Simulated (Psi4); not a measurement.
# CsCl (SMILES [Cl][Cs]): B97-D3(BJ)/def2-QZVP (Cholesky decomposition, core potential), part 2 of 2

Psi4 1.11. Earlier steps stand in the parts before.

### Step 3. The doublet cation at the same level

The input, clcs.json:

```json
{
  "schema_name": "qcschema_input",
  "schema_version": 1,
  "molecule": {
    "schema_name": "qcschema_molecule",
    "schema_version": 2,
    "symbols": ["Cl", "Cs"],
    "geometry": [0.0, 0.0, 0.0, 0.0, 0.0, 5.49205812],
    "molecular_charge": 1,
    "molecular_multiplicity": 2,
    "fix_symmetry": "c1"
  },
  "driver": "energy",
  "model": {
    "method": "b97-d3bj",
    "basis": "def2-QZVP"
  },
  "keywords": {
    "reference": "uks",
    "scf_type": "cd"
  }
}
```

Command:

```sh
psi4 --qcschema clcs.json -n 1 --memory 1600MB
```

stdout:

```text
Psi4 1.11 release

   => Loading Basis Set <=

    Name: DEF2-QZVP
    Role: ORBITAL
    Keyword: BASIS

    !!!  WARNING: ECP capability is in beta. Please check occupations closely.  !!!

   => B97-D3BJ: Empirical Dispersion <=

        s6 =       1.000000
        s8 =       2.260900
        a1 =       0.554500
        a2 =       3.229700

         ---------------------------------------------------------
                                   SCF
                              UKS Reference
                        1 Threads,   1525 MiB Core
         ---------------------------------------------------------

  ==> Geometry <==

    Molecular point group: c1
    Full point group: C_inf_v

    Geometry (in Bohr), charge = 1, multiplicity = 2:

       Center              X                  Y                   Z               Mass
    ------------   -----------------  -----------------  -----------------  -----------------
         CL           0.000000000000     0.000000000000    -4.348041638576    34.968852682000
         CS           0.000000000000     0.000000000000     1.144016481424   132.905451961000

  Running in c1 symmetry.

  Rotational constants: A = ************  B =      0.07209  C =      0.07209 [cm^-1]
  Rotational constants: A = ************  B =   2161.24863  C =   2161.24863 [MHz]
  Nuclear repulsion =   27.858408752600745

  Charge       = 1
  Multiplicity = 2
  Electrons    = 25
  Nalpha       = 13
  Nbeta        = 12

  ==> Algorithm <==

  SCF Algorithm Type is CD.
  DIIS enabled.
  MOM disabled.
  Fractional occupation disabled.
  Guess Type is SAD.
  Energy threshold   = 1.00e-06
  Density threshold  = 1.00e-06
  Integral threshold = 1.00e-12

  ==> Primary Basis <==

  Basis Set: DEF2-QZVP
    Blend: DEF2-QZVP
    Number of shells: 38
    Number of basis functions: 118
    Number of Cartesian functions: 141
    Spherical Harmonics?: true
    Max angular momentum: 4

  Core potential: DEF2-QZVP
    Number of shells: 4
    Number of ECP primitives: 10
    Number of ECP core electrons: 46
    Max angular momentum: 3

  ==> DFT Potential <==

   => LibXC <=

    Version 7.1.2

   => Composite Functional: B97-D3BJ <=

    B97-D3BJ GGA Exchange-Correlation Functional

    Deriv               =              1
    GGA                 =           TRUE
    Meta                =          FALSE

    Exchange Hybrid     =          FALSE
    MP2 Hybrid          =          FALSE

   => Exchange-Correlation Functionals <=

    1.0000       Becke 97-D

   => LibXC Density Thresholds  <==

    XC_GGA_XC_B97_D:  1.00E-14

   => Molecular Quadrature <=

    Radial Scheme          =       TREUTLER
    Pruning Scheme         =           NONE
    Nuclear Scheme         =       TREUTLER

    Blocking Scheme        =         OCTREE
    BS radius alpha        =              1
    Pruning alpha          =              1
    Radial Points          =             75
    Spherical Points       =            302
    Total Points           =          43742
    Total Blocks           =            462
    Max Points             =            256
    Max Functions          =            118
    Weights Tolerance      =       1.00E-15

  ==> Integral Setup <==

  ==> CDJK: Cholesky-decomposed J/K Matrices <==

    J tasked:                     Yes
    K tasked:                      No
    wK tasked:                     No
    Integrals threads:              1
    Memory [MiB]:                1029
    Algorithm:                   Core
    Integral Cache:              NONE
    Schwarz Cutoff:             1E-12
    Cholesky tolerance:      1.00E-04
    No. Cholesky vectors:         542

  Cached 100.0% of DFT collocation blocks in 0.112 [GiB].

  Minimum eigenvalue in the overlap matrix is 1.4526491921E-03.
  Reciprocal condition number of the overlap matrix is 2.9674499219E-04.
    Using symmetric orthogonalization.

  ==> Pre-Iterations <==

  SCF Guess: Superposition of Atomic Densities via on-the-fly atomic UHF (no occupation information).

   -------------------------
    Irrep   Nso     Nmo
   -------------------------
     A        118     118
   -------------------------
    Total     118     118
   -------------------------

  ==> Iterations <==

                        Total Energy        Delta E     RMS |[F,P]|

   @UKS iter SAD:  -479.98391244690094   -4.79984e+02   0.00000e+00
   @UKS iter   1:  -480.20279975489382   -2.18887e-01   2.72139e-03 DIIS/ADIIS
   @UKS iter   2:  -480.20557729638710   -2.77754e-03   2.12691e-03 DIIS/ADIIS
   @UKS iter   3:  -480.22545572234623   -1.98784e-02   7.13945e-04 DIIS/ADIIS
   @UKS iter   4:  -480.22826504433476   -2.80932e-03   3.64781e-04 DIIS/ADIIS
   @UKS iter   5:  -480.22896656102910   -7.01517e-04   2.07022e-04 DIIS/ADIIS
   @UKS iter   6:  -480.22928763543933   -3.21074e-04   4.48885e-05 DIIS
   @UKS iter   7:  -480.22930285634749   -1.52209e-05   6.89692e-06 DIIS
   @UKS iter   8:  -480.22930316162751   -3.05280e-07   1.08348e-06 DIIS
   @UKS iter   9:  -480.22930317280168   -1.11742e-08   3.85624e-07 DIIS
  Energy and wave function converged.

  ==> Post-Iterations <==

   Electrons on quadrature grid:
      Nalpha   =   13.0000006431 ; deviation = 6.431e-07
      Nbeta    =   11.9999996552 ; deviation = -3.448e-07
      Ntotal   =   25.0000002982 ; deviation = 2.982e-07

   @Spin Contamination Metric:   4.355503495E-03
   @S^2 Expected:                7.500000000E-01
   @S^2 Observed:                7.543555035E-01
   @S   Expected:                5.000000000E-01
   @S   Observed:                5.000000000E-01

    Orbital Energies [Eh]
    ---------------------

    Alpha Occupied:

       1A   -100.868660     2A     -9.448574     3A     -7.294094
       4A     -7.273499     5A     -7.273325     6A     -1.170685
       7A     -0.961252     8A     -0.678517     9A     -0.674622
      10A     -0.673473    11A     -0.548723    12A     -0.495662
      13A     -0.492327

    Alpha Virtual:

      14A     -0.191748    15A     -0.146779    16A     -0.146186
      17A     -0.146168    18A     -0.143239    19A     -0.133495
      20A     -0.122307    21A     -0.119289    22A     -0.114131
      23A     -0.062373    24A     -0.061581    25A     -0.057353
      26A     -0.048527    27A     -0.048189    28A     -0.047681
      29A     -0.044692    30A     -0.043937    31A     -0.043932
      32A     -0.012386    33A      0.005976    34A      0.006328
      35A      0.010567    36A      0.016796    37A      0.016840
      38A      0.059727    39A      0.070542    40A      0.076259
      41A      0.079747    42A      0.080302    43A      0.098795
      44A      0.107681    45A      0.125850    46A      0.144443
      47A      0.158265    48A      0.178330    49A      0.288129
      50A      0.444791    51A      0.448328    52A      0.460495
      53A      0.460497    54A      0.470899    55A      0.472104
      56A      0.691272    57A      0.697947    58A      0.722310
      59A      0.722708    60A      0.725018    61A      0.725236
      62A      0.725236    63A      0.850179    64A      0.865289
      65A      0.867104    66A      0.881781    67A      0.935461
      68A      0.953742    69A      0.957926    70A      1.002376
      71A      1.033414    72A      1.033465    73A      1.042412
      74A      1.049114    75A      1.092219    76A      1.119681
      77A      1.283806    78A      1.852888    79A      2.868863
      80A      2.870578    81A      2.914459    82A      2.945507
      83A      3.052332    84A      3.230268    85A      3.231397
      86A      3.239130    87A      3.245026    88A      3.246206
      89A      3.263870    90A      3.264582    91A      3.291713
      92A      3.294129    93A      3.540337    94A      3.543856
      95A      3.545773    96A      3.554414    97A      3.563465
      98A      3.578994    99A      3.582981   100A      3.597880
     101A      3.616458   102A      3.665978   103A      7.848021
     104A      8.421804   105A      8.422722   106A      9.548822
     107A     10.160457   108A     10.161168   109A     10.192552
     110A     10.216655   111A     10.313826   112A     19.788746
     113A     27.933915   114A     41.024600   115A     41.043051
     116A     41.046805   117A     97.250599   118A    524.078407

    Beta Occupied:

       1A   -100.862224     2A     -9.445572     3A     -7.281480
       4A     -7.269291     5A     -7.269096     6A     -1.170569
       7A     -0.909899     8A     -0.676900     9A     -0.674343
      10A     -0.673445    11A     -0.476620    12A     -0.473860

    Beta Virtual:

      13A     -0.462233    14A     -0.191531    15A     -0.146092
      16A     -0.146052    17A     -0.144318    18A     -0.142745
      19A     -0.133171    20A     -0.119007    21A     -0.117606
      22A     -0.110455    23A     -0.062017    24A     -0.057609
      25A     -0.053703    26A     -0.047707    27A     -0.047373
      28A     -0.046765    29A     -0.045072    30A     -0.044356
      31A     -0.044285    32A     -0.010869    33A      0.007190
      34A      0.010445    35A      0.013657    36A      0.018401
      37A      0.018814    38A      0.066107    39A      0.077465
      40A      0.081595    41A      0.100401    42A      0.106627
      43A      0.107310    44A      0.108676    45A      0.126691
      46A      0.161395    47A      0.161778    48A      0.184119
      49A      0.288926    50A      0.447264    51A      0.453318
      52A      0.460611    53A      0.460749    54A      0.471035
      55A      0.472444    56A      0.699289    57A      0.699888
      58A      0.723539    59A      0.723663    60A      0.725400
      61A      0.725400    62A      0.729527    63A      0.886941
      64A      0.891334    65A      0.893387    66A      0.895983
      67A      0.961437    68A      0.961877    69A      0.962788
      70A      1.020515    71A      1.065993    72A      1.070007
      73A      1.070415    74A      1.072637    75A      1.121975
      76A      1.123104    77A      1.292737    78A      1.890050
      79A      2.907610    80A      2.914747    81A      2.951325
      82A      2.951611    83A      3.064021    84A      3.293846
      85A      3.296479    86A      3.297730    87A      3.297922
      88A      3.308864    89A      3.310208    90A      3.320306
      91A      3.326686    92A      3.327116    93A      3.595633
      94A      3.603224    95A      3.608590    96A      3.610097
      97A      3.615501    98A      3.618735    99A      3.618798
     100A      3.628921   101A      3.645517   102A      3.691896
     103A      7.875726   104A      8.421642   105A      8.422748
     106A      9.548868   107A     10.180633   108A     10.186047
     109A     10.212025   110A     10.219844   111A     10.322166
     112A     19.788661   113A     27.950370   114A     41.048990
     115A     41.050617   116A     41.054339   117A     97.263508
     118A    524.083861

    Final Occupation by Irrep:
              A
    DOCC [    12 ]
    SOCC [     1 ]
    NA   [    13 ]
    NB   [    12 ]

  @UKS Final Energy:  -480.22930317280168

   => Energetics <=

    Nuclear Repulsion Energy =             27.8584087526007451
    One-Electron Energy =                -719.4385594742409467
    Two-Electron Energy =                 242.7253591975503184
    DFT Exchange-Correlation Energy =     -31.3731053267769724
    Empirical Dispersion Energy =          -0.0014063219349197
    VV10 Nonlocal Energy =                  0.0000000000000000
    Total Energy =                       -480.2293031728016786

  UHF NO Occupations:
  HONO-2 :   11  A 1.9996428
  HONO-1 :   12  A 1.9985236
  HONO-0 :   13  A 1.0000000
  LUNO+0 :   14  A 0.0014764
  LUNO+1 :   15  A 0.0003572
  LUNO+2 :   16  A 0.0003360
  LUNO+3 :   17  A 0.0000070

Computation Completed

Properties will be evaluated at   0.000000,   0.000000,   0.000000 [a0]

Properties computed using the SCF density matrix

 Multipole Moments:

 ------------------------------------------------------------------------------------
     Multipole            Electronic (a.u.)      Nuclear  (a.u.)        Total (a.u.)
 ------------------------------------------------------------------------------------

 L = 1.  Multiply by 2.5417464519 to convert [e a0] to [Debye]
 Dipole X            :         -0.0000011            0.0000000           -0.0000011
 Dipole Y            :          0.0001321            0.0000000            0.0001321
 Dipole Z            :         64.1931167          -63.6205595            0.5725572
 Magnitude           :                                                    0.5725572

 ------------------------------------------------------------------------------------

	total time  =         11 seconds =       0.18 minutes

    Psi4 run time: 0:00:11.63
```

The result, in JSON:

```text
{
 "driver": "energy",
 "model": {
  "method": "b97-d3bj",
  "basis": "def2-QZVP"
 },
 "success": true,
 "return_result": -480.2293031728017,
 "properties": {
  "calcinfo_nbasis": 118,
  "calcinfo_nmo": 118,
  "calcinfo_nalpha": 13,
  "calcinfo_nbeta": 12,
  "calcinfo_natom": 2,
  "nuclear_repulsion_energy": 27.858408752600745,
  "return_energy": -480.2293031728017,
  "scf_one_electron_energy": -719.438559474241,
  "scf_two_electron_energy": 242.72535919755032,
  "scf_xc_energy": -31.373105326776972,
  "scf_dispersion_correction_energy": -0.0014063219349197216,
  "scf_dipole_moment": [-1.144790959014249e-06, 0.00013212634241721038, 0.5725571964943015],
  "scf_total_energy": -480.2293031728017,
  "scf_iterations": 9
 }
}
```

Wall time 13 s (1 thread of Intel Xeon Platinum 8375C at 2.90GHz (Ice Lake), shared host); peak memory 0.47 GiB.

### Step 4. Outcome

This closing draws on all 2 parts.

Level: B97-D3(BJ)/def2-QZVP (Cholesky decomposition, core potential).

```
                                          quantity          value
                        singlet CsCl: total energy  -480.54490 Eh
                       singlet CsCl: dipole moment         9.88 D
                         singlet CsCl: HOMO energy       -4.78 eV
                         singlet CsCl: LUMO energy       -1.49 eV
                       singlet CsCl: HOMO–LUMO gap        3.29 eV
                   singlet CsCl: dispersion energy   -3.69 kJ/mol
                      doublet cation: total energy  -480.22930 Eh
doublet cation: HOMO energy (highest over α and β)      -12.89 eV
 doublet cation: LUMO energy (lowest over α and β)      -12.58 eV
                 doublet cation: dispersion energy   -3.69 kJ/mol
                              doublet cation: ⟨S²⟩          0.754
vertical ionisation energy (to the doublet cation)       8.588 eV
```

In words: The vertical ionisation energy comes to 8.59 eV (829 kJ/mol). The negative HOMO energy of the first species, 4.78 eV, lies 3.81 eV below that difference.
